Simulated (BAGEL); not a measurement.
# CH6NPSi (SMILES [H]/N=C\[SiH2]P): HF/3-21G (density fitting with qzvpp-jkfit)

Aim: the energy change on altering one bond length of CH6NPSi at HF/3-21G (density fitting with qzvpp-jkfit), from 2 runs. 

Program for the calculation: BAGEL 1.2.2.

### Step 1. The system as given

The species is CH6NPSi (10 atoms), meant as a singlet with charge 0. As SMILES, `[H]/N=C\[SiH2]P`. The coordinates come from a GFN2-xTB relaxation. This is one conformer, not always the lowest.

Bond lengths: N1–C2 1.256 Å, C2–Si3 1.915 Å, Si3–P4 2.240 Å, N1–H5 1.021 Å, C2–H6 1.089 Å, Si3–H7 1.463 Å, Si3–H8 1.469 Å, P4–H9 1.385 Å, P4–H10 1.386 Å. Some angles: N1–C2–Si3 128.0°, C2–Si3–P4 106.1°, N1–C2–H6 114.3°, Si3–C2–H6 117.7°, C2–N1–H5 115.4°, C2–Si3–H7 109.9°, C2–Si3–H8 107.7°, P4–Si3–H7 108.9°, P4–Si3–H8 113.6°, Si3–P4–H9 95.0°.

### Step 2. A single-point energy at HF/3-21G (density fitting with qzvpp-jkfit)

input.json reads:

```json
{ "bagel" : [

{
  "title" : "molecule",
  "basis" : "3-21g",
  "df_basis" : "qzvpp-jkfit",
  "angstrom" : "true",
  "geometry" : [
    { "atom" : "N", "xyz" : [   -0.919210,    1.985900,   -0.269080 ] },
    { "atom" : "C", "xyz" : [    0.223840,    1.469950,   -0.344060 ] },
    { "atom" : "Si", "xyz" : [    0.675430,   -0.389930,   -0.411910 ] },
    { "atom" : "P", "xyz" : [   -0.084190,   -1.281790,    1.497390 ] },
    { "atom" : "H", "xyz" : [   -1.697930,    1.325550,   -0.244980 ] },
    { "atom" : "H", "xyz" : [    1.040800,    2.189640,   -0.363240 ] },
    { "atom" : "H", "xyz" : [    2.128820,   -0.547270,   -0.462780 ] },
    { "atom" : "H", "xyz" : [    0.052300,   -0.957390,   -1.615630 ] },
    { "atom" : "H", "xyz" : [    0.003970,   -2.593820,    1.062070 ] },
    { "atom" : "H", "xyz" : [   -1.423830,   -1.200840,    1.152210 ] }
  ]
},
{
  "title" : "hf"
},
{
  "title" : "print",
  "file" : "orbitals.molden",
  "orbitals" : "true"
}

]}
```

On the command line:

```console
$ BAGEL_NUM_THREADS=1 BAGEL input.json > input.out
```

What it wrote:

```text
* using 1 threads per process

  ===============================================================
  ===============================================================

  *** Geometry ***

  { "atom" : "N", "xyz" : [     -1.737055,      3.752807,     -0.508488 ] },
  { "atom" : "C", "xyz" : [      0.422996,      2.777803,     -0.650179 ] },
  { "atom" : "Si", "xyz" : [      1.276378,     -0.736861,     -0.778397 ] },
  { "atom" : "P", "xyz" : [     -0.159096,     -2.422232,      2.829657 ] },
  { "atom" : "H", "xyz" : [     -3.208623,      2.504926,     -0.462945 ] },
  { "atom" : "H", "xyz" : [      1.966827,      4.137820,     -0.686424 ] },
  { "atom" : "H", "xyz" : [      4.022887,     -1.034190,     -0.874527 ] },
  { "atom" : "H", "xyz" : [      0.098833,     -1.809205,     -3.053098 ] },
  { "atom" : "H", "xyz" : [      0.007502,     -4.901609,      2.007021 ] },
  { "atom" : "H", "xyz" : [     -2.690649,     -2.269259,      2.177361 ] },

  Number of auxiliary basis functions:      516

  Since a DF basis is specified, we compute 2- and 3-index integrals:
    o Being stored without compression. Storage requirement is 0.013 GB

  Number of basis functions:       56
  Number of electrons      :       48

    * METHOD: MOLECULE                             0.35

  *** RHF ***

  === Nuclear Repulsion ===
   199.5020198791

      * DIIS with orbital gradients will be used.

  === RHF iteration (3-21g) ===
      0       -721.50045179          0.01880961           0.07
      1       -721.57823400          0.01194349           0.07
      2       -721.61105808          0.00180304           0.07
      3       -721.61282125          0.00062374           0.07
      4       -721.61304191          0.00023953           0.07
      5       -721.61310212          0.00005656           0.07
      6       -721.61310475          0.00001171           0.07
      7       -721.61310487          0.00000320           0.07
      8       -721.61310488          0.00000097           0.07
      9       -721.61310489          0.00000033           0.07
     10       -721.61310489          0.00000018           0.07
     11       -721.61310489          0.00000005           0.07
     12       -721.61310489          0.00000003           0.07
     13       -721.61310489          0.00000001           0.07
     14       -721.61310489          0.00000000           0.07
    * SCF iteration converged.

    * Permanent dipole moment:
           (   -0.132540,     0.856879,     0.539935) a.u.

    * METHOD: HF                                   1.25

    * METHOD: PRINT                                0.01

  ===============================================================
```

Wall time 1.8 s (1 thread of Arm Neoverse N1, shared host); peak memory 0.093 GiB.

### Step 3. The distorted shape

calc.json reads:

```json
{ "bagel": [

{
  "title": "molecule",
  "basis": "3-21g",
  "df_basis": "qzvpp-jkfit",
  "angstrom": "true",
  "geometry": [
    { "atom": "N", "xyz": [   -1.054697,    2.543905,   -0.248724 ] },
    { "atom": "C", "xyz": [    0.088353,    2.027955,   -0.323704 ] },
    { "atom": "Si", "xyz": [    0.675430,   -0.389930,   -0.411910 ] },
    { "atom": "P", "xyz": [   -0.084190,   -1.281790,    1.497390 ] },
    { "atom": "H", "xyz": [   -1.833417,    1.883555,   -0.224624 ] },
    { "atom": "H", "xyz": [    0.905313,    2.747645,   -0.342884 ] },
    { "atom": "H", "xyz": [    2.128820,   -0.547270,   -0.462780 ] },
    { "atom": "H", "xyz": [    0.052300,   -0.957390,   -1.615630 ] },
    { "atom": "H", "xyz": [    0.003970,   -2.593820,    1.062070 ] },
    { "atom": "H", "xyz": [   -1.423830,   -1.200840,    1.152210 ] }
  ]
},
{
  "title": "hf"
},
{
  "title": "print",
  "file": "orbitals.molden",
  "orbitals": "true"
}

]}
```

On the command line:

```console
$ BAGEL_NUM_THREADS=1 BAGEL calc.json > calc.out
```

What it wrote:

```text
* using 1 threads per process

  ===============================================================
  ===============================================================

  *** Geometry ***

  { "atom" : "N", "xyz" : [     -1.993088,      4.807284,     -0.470020 ] },
  { "atom" : "C", "xyz" : [      0.166963,      3.832280,     -0.611712 ] },
  { "atom" : "Si", "xyz" : [      1.276378,     -0.736861,     -0.778397 ] },
  { "atom" : "P", "xyz" : [     -0.159096,     -2.422232,      2.829657 ] },
  { "atom" : "H", "xyz" : [     -3.464656,      3.559403,     -0.424478 ] },
  { "atom" : "H", "xyz" : [      1.710794,      5.192297,     -0.647957 ] },
  { "atom" : "H", "xyz" : [      4.022887,     -1.034190,     -0.874527 ] },
  { "atom" : "H", "xyz" : [      0.098833,     -1.809205,     -3.053098 ] },
  { "atom" : "H", "xyz" : [      0.007502,     -4.901609,      2.007021 ] },
  { "atom" : "H", "xyz" : [     -2.690649,     -2.269259,      2.177361 ] },

  Number of auxiliary basis functions:      516

  Since a DF basis is specified, we compute 2- and 3-index integrals:
    o Being stored without compression. Storage requirement is 0.013 GB

  Number of basis functions:       56
  Number of electrons      :       48

    * METHOD: MOLECULE                             0.35

  *** RHF ***

  === Nuclear Repulsion ===
   185.3950771085

      * DIIS with orbital gradients will be used.

  === RHF iteration (3-21g) ===
      0       -721.44581094          0.01921056           0.07
      1       -721.51876740          0.01314167           0.07
      2       -721.55968452          0.00212369           0.07
      3       -721.56191551          0.00081929           0.07
      4       -721.56227256          0.00030983           0.07
      5       -721.56237909          0.00008009           0.07
      6       -721.56238462          0.00002021           0.07
      7       -721.56238493          0.00000594           0.07
      8       -721.56238496          0.00000154           0.07
      9       -721.56238496          0.00000056           0.07
     10       -721.56238496          0.00000027           0.07
     11       -721.56238496          0.00000007           0.07
     12       -721.56238496          0.00000004           0.07
     13       -721.56238496          0.00000001           0.07
     14       -721.56238496          0.00000000           0.07
    * SCF iteration converged.

    * Permanent dipole moment:
           (   -0.116095,     0.958926,     0.524436) a.u.

    * METHOD: HF                                   1.29

    * METHOD: PRINT                                0.01

  ===============================================================
```

Run time: 1.8 s. Hardware: 1 thread of Arm Neoverse N1, shared host; peak memory 0.093 GiB.

### Step 4. Outcome

Level: HF/3-21G (density fitting with qzvpp-jkfit).

| quantity | value |
| --- | --- |
| first shape: total energy | -721.61310 Eh |
| first shape: dipole moment | 2.60 D |
| first shape: HOMO energy | -10.20 eV |
| first shape: LUMO energy | 3.00 eV |
| first shape: HOMO–LUMO gap | 13.20 eV |
| distorted shape: total energy | -721.56238 Eh |
| distorted shape: dipole moment | 2.79 D |
| distorted shape: HOMO energy | -9.12 eV |
| distorted shape: LUMO energy | 2.65 eV |
| distorted shape: HOMO–LUMO gap | 11.76 eV |
| energy change with the C2–Si3 bond stretched from 1.915 to 2.490 Å | 1.380 eV |

With the C2–Si3 bond stretched from 1.915 to 2.490 Å the energy rises by 1.38 eV (133 kJ/mol). The first shape isn't relaxed at this level, so the change isn't measured from a minimum.
